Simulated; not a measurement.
# ZrSbPd: one candidate structure

Where does ZrSbPd go from the start given, matlockite type (P4/nmm, No. 129)?

Program: an electronic-structure code. Level of theory: DFT PBE, scalar-relativistic, plane waves, PAW. These are calculated values, not measurements.

1 further run of the same task is left out (it didn't finish).

**1. The system as given**

It takes space group P4/nmm (No. 129, tetragonal). Conventional cell: a = 3.972 Å, b = 3.972 Å, c = 6.991 Å, α = 90.00°, β = 90.00°, γ = 90.00°. Around Zr (site symmetry 4mm) lie 4 Pd at 2.45 Å and 5 Sb at 2.99 to 3.10 Å. Sb (site symmetry 4mm) has 5 Zr at 2.99 to 3.10 Å and 4 Pd at 3.16 Å in its first shell of neighbours. Pd (site symmetry -4m2) is surrounded by 4 Zr at 2.45 Å and 4 Pd at 2.81 Å.

Structure file:

```xyz
6
Lattice="3.9725 0.0000 0.0000 0.0000 3.9725 0.0000 0.0000 0.0000 6.9911" Properties=species:S:1:pos:R:3 pbc="T T T"
Zr    1.9862    0.0000    1.4367
Zr    0.0000    1.9862    5.5544
Sb    1.9862    0.0000    4.5337
Sb    0.0000    1.9862    2.4574
Pd    0.0000    0.0000    0.0000
Pd    1.9862    1.9862    0.0000
```

(A quick probe on a coarse mesh, which set the mesh and smearing, is not shown.)

**3. A loose first relaxation**

Input file input.yaml:

```yaml
crystal:
  lattice:
    - [3.9724918573, 0.0, 0.0]
    - [0.0, 3.9724918573, 0.0]
    - [0.0, 0.0, 6.9910903408]
  atoms:
    - { symbol: Zr, position: [0.5, 0.0, 0.2055] }
    - { symbol: Zr, position: [0.0, 0.5, 0.7945] }
    - { symbol: Sb, position: [0.5, 0.0, 0.6485] }
    - { symbol: Sb, position: [0.0, 0.5, 0.3515] }
    - { symbol: Pd, position: [0.0, 0.0, 0.0] }
    - { symbol: Pd, position: [0.5, 0.5, 0.0] }
basis:
  ecutwfc: 420
kpoints:
  mp_grid: { grid: [4, 4, 4] }
hamiltonian:
  xc: pbe
scf:
  occupations: { method: gaussian, width: 0.1 }
  lower_state_search: "off"
output:
  forces: true
  stress: true
  eigenvalues: true
relax:
  adjacent_minimum: "off"
  f_tol: 0.04
  max_steps: 70
  cell: { stress_tol: 0.4 }
```

The run is started by

```
> dft run input.yaml --threads 1 --pin off --max-ram 2560MiB --backend cpu --events-out ev --progress --plain --runs-dir out
```

The session goes on with these runs: relaxing cell and atoms.

Q: Predict the outcome of this session.

The runs gave:

Formation energies count from the elements, computed with the same settings in runs not shown here.

| quantity | value |
| --- | --- |
| cell | a = 3.932 Å, b = 3.932 Å, c = 8.312 Å, α = 90.00°, β = 90.00°, γ = 90.00° |
| space group | P4/nmm (No. 129) |
| volume | 21.42 Å³/atom |
| gap on the mesh | none (metal) |
| formation energy from the elements | -0.531 eV/atom |

The space group stayed P4/nmm, and from the first guess the volume went from 18.39 to 21.42 Å³/atom. With -0.53 eV/atom it lies under the elements, which doesn't yet make it stable against other compounds of them. The runs treat Sb without spin-orbit coupling.

Timing: 4 timed runs behind this (inputs of 6 atoms; 1 unconverged or failed) lasted 8.6 s to 5.4 min of wall time each, on one thread of Arm Neoverse V1. Of these: PBE single point, 8.6 s; PBE cell relaxation (2 runs), 93 s to 5.4 min each. The times give a sense of scale, and aren't a controlled comparison. The hosts were shared, so the times are rough. The program was a development build.
